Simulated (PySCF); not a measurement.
# Hs⁷¹⁺: dipole response in even-tempered 17s11p8d4f3g

Aim: the static polarisability and the C₆ coefficient of Hs⁷¹⁺, method by method.

Program: PySCF 2.14.0. Level of theory: unrestricted determinants in a Gaussian basis, no spin-orbit coupling in the energies. These are calculated values, not measurements, unless marked.

## 1. What is computed

```
Element     : hassium (Z = 108)
Basis       : an uncontracted even-tempered set (17 s from 13 bohr⁻², ratio 2.5; 11 p from 17 bohr⁻², ratio 2.5; 8 d from 17 bohr⁻², ratio 2.5; 4 f from 67 bohr⁻², ratio 2.7; 3 g from 100 bohr⁻², ratio 2.7)
Hamiltonian : no relativity, point nucleus
State 1     : Hs⁷¹⁺: [Kr] 4d1, 2D determinant
Methods     : UHF, PBE0
```

Outer shells as boxes (Hund's rule):

Hs71+ [Kr] 4d1
```
[Kr] core
4d [↑ ][  ][  ][  ][  ]
```

The runs were made by one driver on top of PySCF. The scripts below sum up each run's settings (the driver also hands on starting orbitals that pick excited configurations, and frozen orbitals as a list rather than a count), and the logs come from the driver's own runs. The driver starts from symmetry-adapted Hartree-Fock orbitals, holds the occupation by maximum overlap and uses a logarithmic radial grid for functionals, so a plain start would take other cycles.

The integrals over 145 functions and the set-up took 0.83 s of CPU time.

## 2. Hs⁷¹⁺

Level: UHF.

input.py

```python
from pyscf import gto, scf, dft, mp, cc
mol = gto.M(atom="Hs 0 0 0", charge=71, spin=1, symmetry="D2h",
            basis=gto.etbs([(0, 17, 13, 2.5), (1, 11, 17, 2.5), (2, 8, 17, 2.5), (3, 4, 67, 2.7), (4, 3, 100, 2.7)]))
mf = scf.UHF(mol)
mf.irrep_nelec = {'Ag': (6, 6), 'B1g': (2, 1), 'B2g': (1, 1), 'B3g': (1, 1), 'B1u': (3, 3), 'B2u': (3, 3), 'B3u': (3, 3)}
mf.kernel()
```

Output:

```text
damping factor = 0
level_shift factor = 0
DIIS = <class 'pyscf.scf.diis.CDIIS'>
diis_start_cycle = 1
diis_space = 10
diis_damp = 0
SCF conv_tol = 1e-09
SCF conv_tol_grad = None
number electrons alpha = 19  beta = 18
cycle= 1 E= -33007.5693162695  delta_E= -0.00675  |g|= 0.0548  |ddm|= 0.0369
cycle= 2 E= -33007.5694165183  delta_E= -0.0001  |g|= 0.00812  |ddm|= 0.00585
cycle= 3 E= -33007.5694197042  delta_E= -3.19e-06  |g|= 0.000595  |ddm|= 0.00128
cycle= 4 E= -33007.5694197234  delta_E= -1.92e-08  |g|= 3.49e-05  |ddm|= 0.000106
cycle= 5 E= -33007.5694197235  delta_E= -1.09e-10  |g|= 1.82e-06  |ddm|= 5.1e-06
converged SCF energy = -33007.5694197235  <S^2> = 0.75028743  2S+1 = 2.0002874
```

CPU time 56 s on a shared host, the integrals not counted.

The occupied shells:

```csv
shell,electrons,mean orbital energy (eV),spread (eV),rms radius (bohr)
1s α,1,-145551.1,0,0.0162
1s β,1,-145550.9,0,0.0162
2s α,1,-30019.3,0,0.0628
2s β,1,-30014.9,0,0.0628
2p α,3,-29311.9,0.971,0.0538
2p β,3,-29307.4,4.328,0.0538
3s α,1,-11160.0,0,0.150
3s β,1,-11157.4,0,0.150
3p α,3,-10820.5,3.916,0.142
3p β,3,-10818.1,6.619,0.142
3d α,5,-10206.9,10.084,0.122
3d β,5,-10202.9,7.461,0.122
4s α,1,-5596.8,0,0.293
4s β,1,-5588.7,0,0.293
4p α,3,-5437.6,4.925,0.284
4p β,3,-5427.0,8.360,0.284
4d α,1,-5174.2,0,0.268
```

⟨S²⟩ = 0.750, ⟨L²⟩ = 6.00.

The driver then solved the coupled dipole response at imaginary frequencies: mean α = 0.01176 bohr³ (xx, yy, zz: 0.01137, 0.01137, 0.01253), C₆ = 0.001447 au for a like pair.

A non-relativistic calculation at this Z misses sizeable relativistic shifts. Spin-orbit coupling, absent here, splits the open shell strongly.

Level: PBE0.

input.py, as changed from the run before:

```diff
@@ -3,3 +3,3 @@
             basis=gto.etbs([(0, 17, 13, 2.5), (1, 11, 17, 2.5), (2, 8, 17, 2.5), (3, 4, 67, 2.7), (4, 3, 100, 2.7)]))
-mf = scf.UHF(mol)
+mf = dft.UKS(mol, xc="PBE0")
 mf.irrep_nelec = {'Ag': (6, 6), 'B1g': (2, 1), 'B2g': (1, 1), 'B3g': (1, 1), 'B1u': (3, 3), 'B2u': (3, 3), 'B3u': (3, 3)}
```

Output:

```text
damping factor = 0
level_shift factor = 0
DIIS = <class 'pyscf.scf.diis.CDIIS'>
diis_start_cycle = 1
diis_space = 10
diis_damp = 0
SCF conv_tol = 1e-09
SCF conv_tol_grad = None
number electrons alpha = 19  beta = 18
XC functionals = PBE0
    C. Adamo and V. Barone.,  J. Chem. Phys. 110, 6158 (1999)
    M. Ernzerhof and G. E. Scuseria.,  J. Chem. Phys. 110, 5029 (1999)
cycle= 1 E= -33008.8205200445  delta_E= -0.0143  |g|= 0.0455  |ddm|= 0.0746
cycle= 2 E= -33008.8205318364  delta_E= -1.18e-05  |g|= 0.00205  |ddm|= 0.00197
cycle= 3 E= -33008.8205318865  delta_E= -5e-08  |g|= 0.000132  |ddm|= 0.000151
cycle= 4 E= -33008.820531887  delta_E= -4.87e-10  |g|= 1.21e-05  |ddm|= 1.64e-05
converged SCF energy = -33008.820531887  <S^2> = 0.75011691  2S+1 = 2.0001169
```

It used 71 s of CPU time after the integrals (shared host).

The driver then solved the coupled dipole response at imaginary frequencies: mean α = 0.01173 bohr³ (xx, yy, zz: 0.01134, 0.01134, 0.01249), C₆ = 0.001437 au for a like pair.

Radial density 4πr²ρ of Hs⁷¹⁺ at UHF:

| r (bohr) | density | spin density |
| --- | --- | --- |
| 0.000233 | 0.593 | 0.000 |
| 0.000392 | 1.62 | 0.000 |
| 0.000659 | 4.33 | 0.000 |
| 0.00111 | 11.1 | 0.000 |
| 0.00186 | 26.7 | 0.000 |
| 0.00314 | 57.5 | 0.000 |
| 0.00527 | 103 | 0.000 |
| 0.00887 | 139 | 0.001 |
| 0.0149 | 135 | 0.012 |
| 0.0251 | 152 | 0.140 |
| 0.0422 | 202 | 0.928 |
| 0.0710 | 164 | 2.316 |
| 0.119 | 176 | 0.218 |
| 0.201 | 59.4 | 4.142 |
| 0.338 | 30.1 | 2.456 |
| 0.568 | 0.271 | 0.030 |

## 3. Polarisabilities and C₆

Hs⁷¹⁺, in atomic units:

```csv
method,mean α,C₆ (like pair),S(−4)
UHF,0.01176,0.001447,8.204e-05
PBE0,0.01173,0.001437,8.238e-05
```

α(iu) at PBE0:

| u (hartree) | α(iu) (bohr³) |
| --- | --- |
| 0 | 0.01173 |
| 1.00 | 0.01165 |
| 2.00 | 0.01141 |
| 4.00 | 0.01055 |
| 6.00 | 0.009408 |
| 8.00 | 0.008201 |
| 10.0 | 0.007081 |
| 15.0 | 0.004952 |
| 20.0 | 0.003648 |
| 30.0 | 0.002334 |
| 50.0 | 0.001410 |

## 4. What came out

```
  quantity                                  value
α of Hs⁷¹⁺  0.01173 (PBE0) to 0.01176 (UHF) bohr³
```

**Reading.** A single London oscillator with the computed α and C₆ of Hs⁷¹⁺ at UHF would have ω = 4 C₆ / (3 α²) = 14.0 hartree. All values hold for this basis alone; no basis-set limit was taken.
